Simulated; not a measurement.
# BeSb: a trial structure relaxed, part 2 of 2

Where does this trial cell of BeSb go when cell and atoms are let free?

DFT PBE, scalar-relativistic, plane waves, PAW. The steps go on from the part before.

### 4 Final relaxation

The end of the coarse run is made exact in the group found at a tolerance of 0.06 Å and reduced to its primitive cell.

Input file input.yaml:

```yaml
crystal:
  lattice:
    - [3.5553843938, 0.0, 0.0]
    - [-1.7776921969, 3.0790532052, 0.0]
    - [0.0, 0.0, 3.4770287902]
  atoms:
    - { symbol: Be, position: [0.0, 0.0, 0.0] }
    - { symbol: Sb, position: [0.3333333333, 0.6666666667, 0.5] }
basis:
  ecutwfc: 420
kpoints:
  mp_grid: { grid: [18, 18, 16] }
hamiltonian:
  xc: pbe
scf:
  occupations: { method: gaussian, width: 0.1 }
output:
  forces: true
  stress: true
  eigenvalues: true
  write_density: true
  write_potential: true
  elf: true
  volumetric_format: npy
relax:
  adjacent_minimum: "off"
  f_tol: 0.01
  max_steps: 80
  cell: { stress_tol: 0.05 }
```

Started as:

```console
dft run input.yaml --threads 1 --pin off --max-ram 2048MiB --backend cpu --events-out ev --progress --plain --runs-dir out
```

Standard output:

```text
Warning: RAYON_NUM_THREADS=1 ignored (pool sized by the plan → 1); use --threads N
Engine: dft, x86_64-unknown-linux-gnu
Pseudopotentials: kind: paw
Pseudopotential: Be, paw, valence charge 2, recommended cutoff 420 eV (normal), Be.paw
Pseudopotential: Sb, paw, valence charge 15, recommended cutoff 420 eV (normal), Sb.paw
Functional definition: PBE
  parameter kappa = 0.804
  parameter beta = 0.06672455060314922
  exchange = pbe_x(kappa = kappa, mu = beta*pi^2/3)
  correlation = pbe_c(beta = beta)
Crystal: 2 atoms, lattice volume = 38.064 Å³
Basis set: ecut = 420 eV, 737 PW (Γ), exchange–correlation on 48×48×48 points (8 copies of the dense FFT grid, shifted against one another)
Bands: 13, of which v1, the nominal top of the filled ones, is band 9 counted from 1 (8 counted from 0)
Symmetry: 12 space group operations
Space group: P-6m2 (ITA 187), of the structure as read, at distance tolerance 3.4e-5 Å
k-points: 333 of 5184 (time reversal used)
Non-local potential: Be, projectors of the file, l = 0: 2, l = 1: 2, l = 2: 1
Non-local potential: Sb, projectors of the file, l = 0: 2, l = 1: 2, l = 2: 2, l = 3: 2
PAW form: soft (Blöchl's): semilocal exchange-correlation on the pseudo side does not see the compensation charge
PAW one-centre angular grid: Be, 110 points (default); XC on 64 Gauss nodes
PAW one-centre angular grid: Sb, 590 points (default); XC on 64 Gauss nodes
Initial density: superposition of atomic densities (neutral atoms: chi_scale 0, normalization atom), corrected by the library's trained network
Initial wavefunctions: pseudopotential atomic-orbital guess
Functional: x = pbe(κ = 0.804, μ = 0.2195149727645171), c = pbe(β = 0.06672455060314922)
SCF iter   1: F=—  HF=-6576.064887 eV  |F-HF|=—  |Δ(HF+E_count)|=         —  Δρ=1.72e-3  dr2=8.03e-4  ethr=1.77e-3  ⟨swp⟩=5.6  Hψ=24992  notcnv=0
preconditioner: auto → none  [metal: Δε(μ)=0.013 eV  Ē_g=9.583 eV  σ=0.100 eV  W_gap=0.07  n_scr=8 (ndim 8)  ℏωp=15.9 eV  f_vac=0.000  D(μ)=1.14/eV (n_scr^D=8)  sad-step TF]
SCF iter   2: F=—  HF=-6576.064487 eV  |F-HF|=—  |Δ(HF+E_count)|=   4.00e-4  Δρ=9.97e-4  dr2=4.09e-4  ethr=4.72e-6  ⟨swp⟩=2.2  Hψ=9355  notcnv=0
SCF iter   3: F=—  HF=-6576.064654 eV  |F-HF|=—  |Δ(HF+E_count)|=   1.67e-4  Δρ=6.97e-4  dr2=2.88e-4  ethr=2.41e-6  ⟨swp⟩=2.0  Hψ=6988  notcnv=0
SCF iter   4: F=—  HF=-6576.064527 eV  |F-HF|=—  |Δ(HF+E_count)|=   1.27e-4  Δρ=1.75e-4  dr2=1.29e-5  ethr=1.69e-6  ⟨swp⟩=2.9  Hψ=7142  notcnv=0
SCF iter   5: F=—  HF=-6576.064514 eV  |F-HF|=—  |Δ(HF+E_count)|=   1.28e-5  Δρ=3.77e-5  dr2=4.53e-7  ethr=7.61e-8  ⟨swp⟩=2.0  Hψ=6988  notcnv=0
SCF iter   6: F=—  HF=-6576.064514 eV  |F-HF|=—  |Δ(HF+E_count)|=   1.25e-7  Δρ=1.96e-5  dr2=1.54e-7  ethr=5.88e-10  ⟨swp⟩=9.9  Hψ=29024  notcnv=0
SCF iter   7: F=-6576.064514 eV  HF=-6576.064514 eV  |F-HF|=2.17e-8  |Δ(HF+E_count)|=   6.53e-8  Δρ=7.08e-6  dr2=2.03e-8  ethr=5.88e-10  ⟨swp⟩=7.9  Hψ=21598  notcnv=0
SCF 1 converged in 7 iterations: F = -6576.064514 eV  dr2 = 2.03e-8
relax step   1: F+E_penalty+E_count = -6576.06451400 eV  Δ(F+E_penalty+E_count) = +0.000e0 eV  max|allowed force component| = 1.665e-16 eV/Å  Δτ_max = 0.0000 Å  P = +0.245 GPa  Ω = 38.064 Å³  (7 SCF iters, dr2 threshold 1.00e-7 eV, accepted)
Crystal: 2 atoms, lattice volume = 38.605 Å³
Basis set: ecut = 420 eV, 743 PW (Γ), exchange–correlation on 48×48×48 points (8 copies of the dense FFT grid, shifted against one another)
Initial density: handed on by an earlier stage of this run
Initial wavefunctions: those handed on with the density
iter 1 solved again at ethr=1.29e-5 eV; its pass at ethr=3.10e-3 eV (dr2=2.19e-3 eV) is discarded
SCF iter   1: F=—  HF=-6576.103110 eV  |F-HF|=—  |Δ(HF+E_count)|=         —  Δρ=2.83e-3  dr2=2.05e-3  ethr=1.29e-5  ⟨swp⟩=2.3  Hψ=34854  notcnv=0
preconditioner: auto → none  [metal: Δε(μ)=0.005 eV  Ē_g=9.544 eV  σ=0.100 eV  W_gap=0.03  n_scr=8 (ndim 8)  ℏωp=15.8 eV  f_vac=0.000  D(μ)=1.15/eV (n_scr^D=8)]
SCF iter   2: F=—  HF=-6576.103339 eV  |F-HF|=—  |Δ(HF+E_count)|=   2.29e-4  Δρ=1.39e-3  dr2=4.58e-4  ethr=1.21e-5  ⟨swp⟩=1.0  Hψ=4329  notcnv=0
SCF iter   3: F=—  HF=-6576.103485 eV  |F-HF|=—  |Δ(HF+E_count)|=   1.46e-4  Δρ=2.13e-4  dr2=2.35e-5  ethr=2.69e-6  ⟨swp⟩=1.1  Hψ=4532  notcnv=0
SCF iter   4: F=—  HF=-6576.103428 eV  |F-HF|=—  |Δ(HF+E_count)|=   5.76e-5  Δρ=2.91e-5  dr2=4.37e-7  ethr=1.38e-7  ⟨swp⟩=2.8  Hψ=6934  notcnv=0
SCF iter   5: F=-6576.103428 eV  HF=-6576.103428 eV  |F-HF|=1.68e-9  |Δ(HF+E_count)|=   1.14e-7  Δρ=7.33e-6  dr2=9.12e-9  ethr=1.18e-9  ⟨swp⟩=9.3  Hψ=30805  notcnv=0
SCF 2 converged in 5 iterations: F = -6576.103428 eV  dr2 = 9.12e-9
relax step   2: F+E_penalty+E_count = -6576.10342755 eV  Δ(F+E_penalty+E_count) = -3.891e-2 eV  max|allowed force component| = 2.035e-16 eV/Å  Δτ_max = 0.0000 Å  P = -0.123 GPa  Ω = 38.605 Å³  energy of the carried Pulay correction = -1.210e-4 eV  (5 SCF iters, dr2 threshold 2.00e-7 eV, accepted)
Crystal: 2 atoms, lattice volume = 38.616 Å³
Basis set: ecut = 420 eV, 767 PW (Γ), exchange–correlation on 48×48×48 points (8 copies of the dense FFT grid, shifted against one another)
iter 1 solved again at ethr=2.05e-5 eV; its pass at ethr=3.10e-3 eV (dr2=3.48e-3 eV) is discarded
SCF iter   1: F=—  HF=-6576.177980 eV  |F-HF|=—  |Δ(HF+E_count)|=         —  Δρ=3.36e-3  dr2=3.25e-3  ethr=2.05e-5  ⟨swp⟩=2.1  Hψ=33991  notcnv=0
preconditioner: auto → none  [metal: Δε(μ)=0.007 eV  Ē_g=9.602 eV  σ=0.100 eV  W_gap=0.04  n_scr=8 (ndim 8)  ℏωp=15.8 eV  f_vac=0.000  D(μ)=0.89/eV (n_scr^D=8)]
SCF iter   2: F=—  HF=-6576.178046 eV  |F-HF|=—  |Δ(HF+E_count)|=   6.54e-5  Δρ=1.61e-3  dr2=6.51e-4  ethr=1.91e-5  ⟨swp⟩=1.0  Hψ=4329  notcnv=0
SCF iter   3: F=—  HF=-6576.178198 eV  |F-HF|=—  |Δ(HF+E_count)|=   1.52e-4  Δρ=1.96e-4  dr2=1.05e-5  ethr=3.83e-6  ⟨swp⟩=1.1  Hψ=4421  notcnv=0
SCF iter   4: F=—  HF=-6576.178128 eV  |F-HF|=—  |Δ(HF+E_count)|=   6.93e-5  Δρ=4.10e-5  dr2=1.11e-6  ethr=6.17e-8  ⟨swp⟩=2.9  Hψ=7230  notcnv=0
SCF iter   5: F=-6576.178128 eV  HF=-6576.178128 eV  |F-HF|=1.07e-9  |Δ(HF+E_count)|=   3.94e-7  Δρ=1.16e-5  dr2=2.70e-8  ethr=1.18e-9  ⟨swp⟩=10.0  Hψ=31574  notcnv=0
SCF 3 converged in 5 iterations: F = -6576.178128 eV  dr2 = 2.70e-8
relax step   3: F+E_penalty+E_count = -6576.17812794 eV  Δ(F+E_penalty+E_count) = -7.470e-2 eV  max|allowed force component| = 1.203e-16 eV/Å  Δτ_max = 0.0000 Å  P = +0.369 GPa  Ω = 38.616 Å³  energy of the carried Pulay correction = -1.262e-4 eV  (5 SCF iters, dr2 threshold 2.00e-7 eV, accepted)
[... 10 lines left out ...]
relax step   4: F+E_penalty+E_count = -6576.22590046 eV  Δ(F+E_penalty+E_count) = -4.777e-2 eV  max|allowed force component| = 9.252e-18 eV/Å  Δτ_max = 0.0000 Å  P = +1.886 GPa  Ω = 38.480 Å³  energy of the carried Pulay correction = -9.923e-5 eV  (5 SCF iters, dr2 threshold 2.00e-7 eV, accepted)
[... 10 lines left out ...]
relax step   5: F+E_penalty+E_count = -6576.22871028 eV  Δ(F+E_penalty+E_count) = -2.810e-3 eV  max|allowed force component| = 5.522e-17 eV/Å  Δτ_max = 0.0000 Å  P = -1.171 GPa  Ω = 40.292 Å³  energy of the carried Pulay correction = -4.867e-4 eV  (5 SCF iters, dr2 threshold 2.00e-7 eV, accepted)
[... 9 lines left out ...]
relax step   6: F+E_penalty+E_count = -6576.23162571 eV  Δ(F+E_penalty+E_count) = -2.915e-3 eV  max|allowed force component| = 1.203e-16 eV/Å  Δτ_max = 0.0000 Å  P = -0.062 GPa  Ω = 39.554 Å³  energy of the carried Pulay correction = -3.311e-4 eV  (4 SCF iters, dr2 threshold 2.00e-7 eV, accepted)
[... 7 lines left out ...]
relax step   7: F+E_penalty+E_count = -6576.23166788 eV  Δ(F+E_penalty+E_count) = -4.217e-5 eV  max|allowed force component| = 8.327e-17 eV/Å  Δτ_max = 0.0000 Å  P = +0.006 GPa  Ω = 39.536 Å³  energy of the carried Pulay correction = -3.273e-4 eV  (3 SCF iters, dr2 threshold 1.52e-7 eV, accepted)
[... 9 lines left out ...]
relax step   8: F+E_penalty+E_count = -6576.23322749 eV  Δ(F+E_penalty+E_count) = -1.560e-3 eV  max|allowed force component| = 8.327e-17 eV/Å  Δτ_max = 0.0000 Å  P = +0.070 GPa  Ω = 39.536 Å³  stress off target by 9.57e-2 GPa  SCF on the basis re-selected at this cell (its energy is not comparable with the rows above)  (5 SCF iters)
[... 8 lines left out ...]
relax step   9: F+E_penalty+E_count = -6576.23323270 eV  Δ(F+E_penalty+E_count) = -5.207e-6 eV  max|allowed force component| = 3.238e-16 eV/Å  Δτ_max = 0.0000 Å  P = +0.005 GPa  Ω = 39.584 Å³  energy of the carried Pulay correction = -1.024e-5 eV  (3 SCF iters, dr2 threshold 2.29e-8 eV, accepted)
iter 1 solved again at ethr=3.12e-7 eV; its pass at ethr=3.10e-3 eV (dr2=5.31e-5 eV) is discarded
SCF iter   1: F=—  HF=-6576.233236 eV  |F-HF|=—  |Δ(HF+E_count)|=         —  Δρ=5.29e-6  dr2=7.16e-9  ethr=3.12e-7  ⟨swp⟩=2.4  Hψ=35427  notcnv=0
eigensolver tolerance schedule: the retry pair's looser diagonalisation over-reported the residual by 7413.01 of it (diagonalisation noise at 2.96 of the residual, at the tolerance the schedule requests for it); recorded, not acted on — ethr = c·dr2/N_el stays at c = 1.0e-1
preconditioner: auto → none  [metal: Δε(μ)=0.013 eV  Ē_g=9.532 eV  σ=0.100 eV  W_gap=0.07  n_scr=8 (ndim 8)  ℏωp=15.6 eV  f_vac=0.000  D(μ)=0.57/eV (n_scr^D=0)]
SCF iter   2: F=—  HF=-6576.233244 eV  |F-HF|=—  |Δ(HF+E_count)|=   7.44e-6  Δρ=2.57e-6  dr2=2.22e-9  ethr=4.21e-11  ⟨swp⟩=3.0  Hψ=8077  notcnv=0
SCF iter   3: F=—  HF=-6576.233244 eV  |F-HF|=—  |Δ(HF+E_count)|=  9.66e-10  Δρ=8.43e-7  dr2=2.51e-10  ethr=1.31e-11  ⟨swp⟩=2.5  Hψ=6340  notcnv=0
SCF iter   4: F=-6576.233244 eV  HF=-6576.233244 eV  |F-HF|=6.37e-12  |Δ(HF+E_count)|=  9.28e-11  Δρ=2.04e-7  dr2=9.10e-12  ethr=1.00e-12  ⟨swp⟩=4.3  Hψ=20177  notcnv=0
SCF 10 converged in 4 iterations: F = -6576.233244 eV  dr2 = 9.10e-12
relax step  10: F+E_penalty+E_count = -6576.23324351 eV  Δ(F+E_penalty+E_count) = -1.081e-5 eV  max|allowed force component| = 3.099e-16 eV/Å  Δτ_max = 0.0000 Å  P = +0.004 GPa  Ω = 39.584 Å³  stress off target by 6.38e-3 GPa  SCF on the basis re-selected at this cell (its energy is not comparable with the rows above)  (4 SCF iters)
basis re-selected at this cell: Δ(F+E_penalty+E_count) = -1.081e-5 eV, ΔP = -0.000 GPa vs the last step (what re-selecting the basis moved, of the pressure what is left beyond the Pulay correction that the steps carried, after the strain that the cell walked since its last selection, with what the two solves' SCF thresholds leave and, on support functions, any second-order correction that the steps lacked; it is no measure of the basis error at this ecutwfc). This SCF's stress stands 6.38e-3 GPa from its target on what of the cell is left free (relax.cell.stress_tol is 5.00e-2 GPa) and its largest allowed force component is 3.10e-16 eV/Å (relax.f_tol is 1.00e-2 eV/Å): within both
SCF converged after 4 iterations
Free energy (F): -6576.233244 eV
Harris-Foulkes:  -6576.233244 eV  (|F-HF|=6.37e-12)
Internal energy: -6576.230380 eV  (E = F + TS)
E sigma→0 (E₀):  -6576.231812 eV
Entropy (-TS):   -0.002863 eV (-1.432 meV/atom)
Fermi energy:    9.274898 eV
--- Per-component energies (eV) ---
  E_band       = -167.691980
  E_kinetic    = 224.714009
  E_local      = -1687.792090  (includes V_loc(G=0)·N_el)
  E_nonlocal   = 367.367066
  E_hartree    = 770.300225
  E_xc         = -156.996274
  E_vxc        = -115.568903  (∫ρ·V_xc dr)
  E_paw        = -4635.493425  (= ΣΔE_a)
  E_vpaw       = -497.012558  (= ΣTr[D̂ρ^β])
  E_aug_tail   = -0.000002  (compensation charges beyond the density's cutoff)
  E_ewald      = -1458.329889
  E_smearing   = -0.002863  (= −TS)
  E_closure    = 0.000000  (closes the sum)
  Σ components = -6576.233244   (vs F -6576.233244, Δ=0.00e0)
--- Forces (eV/Å), atoms counted from 1 ---
  atom   1  Be    -0.00000000     0.00000000    -0.00000000
  atom   2  Sb     0.00000000    -0.00000000     0.00000000
  max |Σ_I F_I| component: 8.33e-17 eV/Å
--- Stress (GPa, compression-positive) ---
        0.006375      -0.000000       0.000000
       -0.000000       0.006375      -0.000000
        0.000000      -0.000000       0.000627
  P = ⅓ Tr σ = 0.0045 GPa (0.045 kbar)
--- Band table (eV; the first three rows and the last of 333) ---
  k-point 0: bands = ["-19.8908", "-19.7174", "-19.7174", "-19.6930", "-19.6930", "-3.0386", "8.5044", "8.5044", "11.4006", "11.7131", "12.6624", "12.6624", "16.3317"]
  k-point 1: bands = ["-19.8830", "-19.7200", "-19.7200", "-19.6927", "-19.6927", "-2.9771", "8.5724", "8.5724", "11.0498", "11.4439", "12.7069", "12.7069", "16.3583"]
  k-point 2: bands = ["-19.8610", "-19.7273", "-19.7273", "-19.6919", "-19.6919", "-2.7929", "8.7747", "8.7747", "9.6874", "11.5521", "12.8359", "12.8359", "16.4235"]
  k-point 332: bands = ["-19.7900", "-19.7899", "-19.6780", "-19.6758", "-19.6756", "2.2072", "4.3173", "5.6258", "7.8775", "8.5552", "9.3672", "17.0533", "17.5045"]
--- Relaxed structure (8 steps of the walk, 8 accepted, 2 SCFs on fresh bases) ---
  F+E_penalty+E_count = -6576.23324351 eV   max|allowed force component| = 3.099e-16 eV/Å   (the final SCF, on the basis selected at the relaxed cell)
  cell:  # Å, volume = 39.5835 Å³
    - [3.879095507509588, -2.6881175274290853e-33, 2.325472673985019e-18]
    - [-1.939547753754794, 3.359395253209393, -1.1627363369925119e-18]
    - [2.2742225713862374e-18, -2.654300944697095e-33, 3.0375455528334783]
  atoms:
    - { symbol: Be, position: [-3.0814879110195774e-33, -2.775557561562892e-17, -1.5001487133929465e-35] }
    - { symbol: Sb, position: [0.33333333333333326, 0.6666666666666665, 0.5] }
```

It took 87 s on 1 thread of Intel Xeon 6975P-C (Granite Rapids), shared host; peak memory 0.57 GiB.

The steps of the relaxation:

| step | energy from step 1 (eV/cell) | largest force component (eV/Å) | pressure (GPa) | volume (Å³) |
| --- | --- | --- | --- | --- |
| 1 | 0.0000 | 0.0000 | 0.25 | 38.06 |
| 2 | -0.0389 | 0.0000 | -0.12 | 38.60 |
| 3 | -0.1136 | 0.0000 | 0.37 | 38.62 |
| 4 | -0.1614 | 0.0000 | 1.89 | 38.48 |
| 5 | -0.1642 | 0.0000 | -1.17 | 40.29 |
| 6 | -0.1671 | 0.0000 | -0.06 | 39.55 |
| 7 | -0.1672 | 0.0000 | 0.01 | 39.54 |
| 8 | -0.1687 | 0.0000 | 0.07 | 39.54 |
| 9 | -0.1687 | 0.0000 | 0.00 | 39.58 |
| 10 | -0.1687 | 0.0000 | 0.00 | 39.58 |

Step 1 is the start. Steps 8, 10 each repeat the geometry before them on a plane-wave basis chosen anew, so the energy can jump there without any move.

|  | before | after | change |
| --- | --- | --- | --- |
| a (Å) | 3.555 | 3.879 | +9.1 % |
| b (Å) | 3.555 | 3.879 | +9.1 % |
| c (Å) | 3.477 | 3.038 | -12.6 % |
| volume (Å³/atom) | 19.03 | 19.79 | +4.0 % |
| shortest distance (Å) | 2.690 | 2.706 | +0.6 % |
| space group (0.01 Å) | P-6m2 | P-6m2 | same |

Forces and stress were held to the start's 12 operations: a distortion of lower symmetry was not tested.

Density in a lattice plane of the grid's cell (edges 3.88 and 3.04 Å, at 0.667 of the third edge), which holds Sb.

Ten even steps from '0' (0.11 e/Å³) to '9' (20.96 e/Å³):
```
000000000000000000000000
000000000000000000000000
000000000000000000000000
000000000000000000000000
000000111110000000000000
000001234321000000000000
000012478642000000000000
000012589852100000000000
000012478642000000000000
000001234321000000000000
000000111110000000000000
000000000000000000000000
000000000000000000000000
000000000000000000000000
000000000000000000000000
000000000000000000000000
```
Columns run along the first of these edges and rows up along the second, over one cell in 24 and 16 even steps from the bottom left corner. Atoms in the plane (fractional): Sb at (0.33, 0.50).

ELF in the same plane.

Values, 10 rows by 12 columns:
```
0.46 0.46 0.41 0.34 0.32 0.34 0.40 0.45 0.45 0.39 0.34 0.39
0.51 0.51 0.40 0.33 0.31 0.33 0.39 0.51 0.51 0.39 0.32 0.39
0.54 0.46 0.35 0.22 0.15 0.22 0.35 0.46 0.53 0.37 0.27 0.37
0.53 0.41 0.25 0.04 0.01 0.05 0.25 0.40 0.51 0.35 0.23 0.36
0.51 0.39 0.19 0.00 0.00 0.01 0.19 0.38 0.49 0.34 0.22 0.35
0.53 0.41 0.25 0.04 0.01 0.05 0.25 0.40 0.51 0.35 0.23 0.36
0.54 0.46 0.35 0.22 0.15 0.22 0.35 0.46 0.53 0.37 0.27 0.37
0.51 0.51 0.40 0.33 0.31 0.33 0.39 0.51 0.51 0.39 0.32 0.39
0.46 0.46 0.41 0.34 0.32 0.34 0.40 0.45 0.45 0.39 0.34 0.39
0.43 0.40 0.35 0.31 0.30 0.31 0.34 0.39 0.42 0.38 0.34 0.38
```
Columns run along the first of these edges and rows up along the second, over one cell in 12 and 10 even steps from the bottom left corner. Atoms in the plane (fractional): Sb at (0.33, 0.50).

Both are smooth fields of the valence electrons: close to the nuclei they are not physical.

Maxima of ELF outside the ion cores: 0.69 on the Be–Sb line, 1.2 Å from Be.

### 5 Variant: xc pbesol

Input file input.yaml:

```yaml
crystal:
  lattice:
    - [3.8790955075, 0.0, 0.0]
    - [-1.9395477538, 3.3593952532, 0.0]
    - [0.0, 0.0, 3.0375455528]
  atoms:
    - { symbol: Be, position: [0.0, 0.0, 0.0] }
    - { symbol: Sb, position: [0.3333333333, 0.6666666667, 0.5] }
basis:
  ecutwfc: 420
kpoints:
  mp_grid: { grid: [18, 18, 16] }
hamiltonian:
  xc: pbesol
scf:
  occupations: { method: gaussian, width: 0.1 }
output:
  forces: true
  eigenvalues: true
  stress: true
```

Started as:

```console
dft run input.yaml --threads 1 --pin off --max-ram 2048MiB --backend cpu --events-out ev --progress --plain --runs-dir out
```

Standard output (excerpt; [...] marks lines left out):

```text
Warning: RAYON_NUM_THREADS=1 ignored (pool sized by the plan → 1); use --threads N
[...]
Pseudopotentials: kind: paw
Pseudopotential: Be, paw, valence charge 2, recommended cutoff 420 eV (normal), Be.paw
Pseudopotential: Sb, paw, valence charge 15, recommended cutoff 420 eV (normal), Sb.paw
Functional definition: PBEsol
[...]
Crystal: 2 atoms, lattice volume = 39.584 Å³
Basis set: ecut = 420 eV, 743 PW (Γ), exchange–correlation on 54×54×48 points (8 copies of the dense FFT grid, shifted against one another)
Bands: 13, of which v1, the nominal top of the filled ones, is band 9 counted from 1 (8 counted from 0)
Symmetry: 12 space group operations
Space group: P-6m2 (ITA 187), of the structure as read, at distance tolerance 3.4e-5 Å
k-points: 333 of 5184 (time reversal used)
[...]
SCF iter   1: F=—  HF=-6497.472018 eV  |F-HF|=—  |Δ(HF+E_count)|=         —  Δρ=2.19e-3  dr2=1.89e-3  ethr=1.77e-3  ⟨swp⟩=5.6  Hψ=25072  notcnv=0
[...]
SCF iter   7: F=-6497.470948 eV  HF=-6497.470948 eV  |F-HF|=7.59e-9  |Δ(HF+E_count)|=   1.55e-7  Δρ=4.02e-6  dr2=7.04e-9  ethr=5.88e-10  ⟨swp⟩=6.5  Hψ=17446  notcnv=0
[...]
SCF converged after 7 iterations
Free energy (F): -6497.470948 eV
[...]
E sigma→0 (E₀):  -6497.469546 eV
Entropy (-TS):   -0.002804 eV (-1.402 meV/atom)
Fermi energy:    9.173795 eV
[...]
--- Forces (eV/Å), atoms counted from 1 ---
  atom   1  Be     0.00000000     0.00000000    -0.00000000
  atom   2  Sb    -0.00000000    -0.00000000     0.00000000
[...]
--- Stress (GPa, compression-positive) ---
       -1.934951      -0.000000       0.000000
       -0.000000      -1.934951       0.000000
        0.000000       0.000000      -2.450849
  P = ⅓ Tr σ = -2.1069 GPa (-21.069 kbar)
--- Band table (eV; the first three rows and the last of 333) ---
  k-point 0: bands = ["-19.9085", "-19.7337", "-19.7337", "-19.7091", "-19.7091", "-3.1672", "8.4051", "8.4051", "11.2866", "11.6021", "12.5573", "12.5573", "16.1233"]
[...]
```

It took 7.4 s on 1 thread of Intel Xeon 6975P-C (Granite Rapids), shared host; peak memory 0.54 GiB.

```tsv
run	ending	energy change	pressure (GPa)	gap (eV)	force (eV/Å)	cycles	time
step 4	converged	-	0.0	0.00	0.00	-	87 s
variant	converged	not comparable	-2.1	0.00	0.00	7	7.4 s
```

Total energies don't compare across a change of functional; the pressure goes from 0.0 to -2.1 GPa. At this fixed cell a lower pressure means that this functional prefers a smaller volume than the reference.

### 6 Outcome

What follows sums up all 2 parts. Changes of volume or cell count from the first structure of part 1.

```
                              quantity                                                                       value
symmetry at the end (tolerance 0.05 Å)                                                 space group P-6m2 (No. 187)
                     conventional cell  a = 3.879 Å, b = 3.879 Å, c = 3.038 Å, α = 90.00°, β = 90.00°, γ = 120.00°
                                volume                                                               19.79 Å³/atom
              energy over the elements                                                               +0.51 eV/atom
                       gap on the mesh                                                                none (metal)
```

In words: The space group P-6m2 (No. 187) is kept, and the volume per atom grows by 21.6 % from the first guess. With a positive formation energy it can't be a ground state. No finished test with a distortion of lower symmetry is shown, so the end may be a saddle point. Spin-orbit coupling is left out for Sb.
